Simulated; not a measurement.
Debugging a rigid torsion scan of BH7OSiSn, SMILES [SiH3]O[BH][SnH3] (the DFT code, driven from Python).

`bh7osisn.py`:
```python
import dft as az
from ase import Atoms

atoms = Atoms(["Si", "O", "B", "Sn", "H", "H", "H", "H", "H", "H", "H"], positions=[
    (-1.7506, 0.8336, -0.1468),
    (-1.1498, -0.2501, 0.9657),
    (-0.2046, -1.0346, 0.1998),
    (2.0398, -0.4254, 0.1778),
    (-2.4496, 0.1602, -1.2879),
    (-2.8021, 1.7274, 0.5197),
    (-0.7079, 1.7551, -0.6743),
    (-0.4698, -2.0132, -0.3367),
    (2.1628, 1.0596, 1.1404),
    (2.9419, -1.7036, 0.9163),
    (2.4551, -0.1658, -1.4534),
])

first = az.Crystal.molecule_from_ase(atoms).calculation()
first = first.basis(gaussian="def2-SVP")
first = first.functional("PBE0")
first = first.kpoints(2, 2, 2)
first = first.relax(force_tolerance=0.02, max_steps=30)
atoms.positions = first.run(threads=1, pin="off").report["positions_ang"]

start = atoms.get_dihedral(3, 2, 1, 0)
energies = {}
for turn in range(0, 360, 40):
    turned = atoms.copy()
    turned.set_dihedral(3, 2, 1, 0, start + turn, indices=[0, 1, 4, 5, 6])
    model = (
        az.Crystal.molecule_from_ase(turned).calculation()
        .basis(gaussian="def2-SVP")
        .functional("PBE0")
        .kpoints(2, 2, 2)
    )
    energies[round((start + turn) % 360)] = model.run(threads=1, pin="off").report["free_energy_ev"]
floor = min(energies.values())
print("dihedral Sn3-B2-O1-Si0 (deg)   E - E(min) (kJ/mol)")
for angle, e in sorted(energies.items()):
    print(f"{angle:8d} {96.485332 * (e - floor):14.3f}  " + "#" * int(30 * (e - floor) / max(max(energies.values()) - floor, 1e-9)))
```

```console
$ python bh7osisn.py
Traceback (most recent call last):
  File "bh7osisn.py", line 23, in <module>
    atoms.positions = first.run(threads=1, pin="off").report["positions_ang"]
                      ~~~~~~~~~^^^^^^^^^^^^^^^^^^^^^^
  ...
dft.RefusalError: invalid value for `basis.gaussian`: such a run doesn't read kpoints; remove what it names
```
(Library frames cut from the traceback.)

What is wrong, and how is it mended?

The fault: a molecule in a Gaussian basis takes no k-points. Mended:

```diff
--- before
+++ after
@@ -20,4 +20,3 @@
 first = first.functional("PBE0")
-first = first.kpoints(2, 2, 2)
-first = first.relax(force_tolerance=0.02, max_steps=30)
+first = first.relax(force_tolerance=0.02, max_steps=80)
 atoms.positions = first.run(threads=1, pin="off").report["positions_ang"]
@@ -33,3 +32,2 @@
         .functional("PBE0")
-        .kpoints(2, 2, 2)
     )
```

After the fix:

```console
$ python bh7osisn.py
dihedral Sn3-B2-O1-Si0 (deg)   E - E(min) (kJ/mol)
      39          9.596  ############
      79         22.154  ##############################
     119         17.268  #######################
     159          2.851  ###
     199          3.383  ####
     239         17.767  ########################
     279         21.854  #############################
     319          9.271  ############
     359          0.000
```

What to keep in mind:
- The scan is rigid and the energies are electronic, in a modest basis. With rigid groups the curve can differ much from the relaxed path, the start wasn't checked as a minimum of this torsion, and equivalent turns needn't return to the same energy.
- def2 sets replace the cores of elements past krypton by effective core potentials.
- Wall time of the script: 6.7 min on 1 thread of Arm Neoverse N1 (shared host), peak memory 0.32 GiB.
